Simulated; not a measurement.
# Y4InB: a trial structure relaxed

Aim: relax a trial structure of Y4InB and see where it ends.

Program: an electronic-structure code. Level of theory: DFT PBE, scalar-relativistic, plane waves, PAW. These are calculated values, not measurements.

### Step 1. The system as given

The structure is tetragonal, space group P4/mmm (No. 123). The conventional cell has a = 5.346 Å, b = 5.346 Å, c = 7.849 Å, α = 90.00°, β = 90.00°, γ = 90.00°. Around Y (site symmetry 4mm) lie 1 Y at 2.45 Å and 1 B at 2.70 Å. Around Y (site symmetry mmm) lie 2 B at 2.67 Å. In (site symmetry 4/mmm) has 8 Y at 3.97 Å in its first shell of neighbours. B (site symmetry 4/mmm) is surrounded by 6 Y at 2.67 to 2.70 Å.

As a file:

```xyz
6
Lattice="5.3460 0.0000 0.0000 0.0000 5.3460 0.0000 0.0000 0.0000 7.8495" Properties=species:S:1:pos:R:3 pbc="T T T"
Y     0.0000    0.0000    5.1495
Y     2.6730    0.0000    0.0000
Y     0.0000    2.6730    0.0000
Y     0.0000    0.0000    2.7000
In    2.6730    2.6730    3.9247
B     0.0000    0.0000    0.0000
```

Recipe of the guess: antiperovskite family, Dion-Jacobson layers, n = 1 (P4/mmm, No. 123). Lengths come from tabulated atomic sizes and are only a guess.

### Step 2. A first look at the guess

Input file input.yaml:

```yaml
crystal:
  lattice:
    - [5.346, 0.0, 0.0]
    - [0.0, 5.346, 0.0]
    - [0.0, 0.0, 7.84948974]
  atoms:
    - { symbol: "Y", position: [0.0, 0.0, 0.6560286] }
    - { symbol: "Y", position: [0.5, 0.0, 0.0] }
    - { symbol: "Y", position: [0.0, 0.5, 0.0] }
    - { symbol: "Y", position: [0.0, 0.0, 0.3439714] }
    - { symbol: In, position: [0.5, 0.5, 0.5] }
    - { symbol: B, position: [0.0, 0.0, 0.0] }
basis:
  ecutwfc: 420
kpoints:
  mp_grid: { grid: [4, 4, 2] }
hamiltonian:
  xc: pbe
scf:
  occupations: { method: gaussian, width: 0.1 }
  lower_state_search: "off"
output:
  forces: true
  stress: true
  eigenvalues: true
```

The run is started by

```
$ dft run input.yaml --threads 1 --pin off --max-ram 2560MiB --backend cpu --events-out ev --progress --plain --runs-dir out
```

The program printed, cut to the lines that bear on the results:

```text
Warning: RAYON_NUM_THREADS=1 ignored (pool sized by the plan → 1); use --threads N
[...]
Pseudopotentials: kind: paw
Pseudopotential: Y, paw, valence charge 11, recommended cutoff 420 eV (normal), Y.paw
Pseudopotential: In, paw, valence charge 13, recommended cutoff 420 eV (normal), In.paw
Pseudopotential: B, paw, valence charge 3, recommended cutoff 420 eV (normal), B.paw
Functional definition: PBE
[...]
Crystal: 6 atoms, lattice volume = 224.336 Å³
Basis set: ecut = 420 eV, 4355 PW (Γ), exchange–correlation on 72×72×108 points (8 copies of the dense FFT grid, shifted against one another)
Bands: 36, of which v1, the nominal top of the filled ones, is band 30 counted from 1 (29 counted from 0)
Symmetry: 16 space group operations
[...]
SCF converged after 8 iterations
Free energy (F): -21144.793802 eV
[...]
E sigma→0 (E₀):  -21144.777455 eV
Entropy (-TS):   -0.032694 eV (-5.449 meV/atom)
Fermi energy:    6.167422 eV
[...]
--- Forces (eV/Å), atoms counted from 1 ---
  atom   1  Y      0.00000000     0.00000000     4.05219398
  atom   2  Y     -0.00000000     0.00000000     0.00000000
  atom   3  Y      0.00000000     0.00000000     0.00000000
  atom   4  Y      0.00000000     0.00000000    -4.05219398
  atom   5  In     0.00000000    -0.00000000     0.00000000
  atom   6  B     -0.00000000     0.00000000     0.00000000
[...]
--- Stress (GPa, compression-positive) ---
       -7.672874       0.000000       0.000000
        0.000000      -7.672874       0.000000
        0.000000       0.000000      -1.641893
  P = ⅓ Tr σ = -5.6625 GPa (-56.625 kbar)
--- Band table (eV; the first three rows and the last of 12) ---
[...]
```

Wall time 11 s (1 thread of Arm Neoverse N1, shared host); peak memory 0.45 GiB.

From the probe: pressure -5.7 GPa, largest force 4.05 eV/Å, gap on this mesh none (metal). A cheap, loose relaxation comes first.

(Part 1 of 3 ends here.)
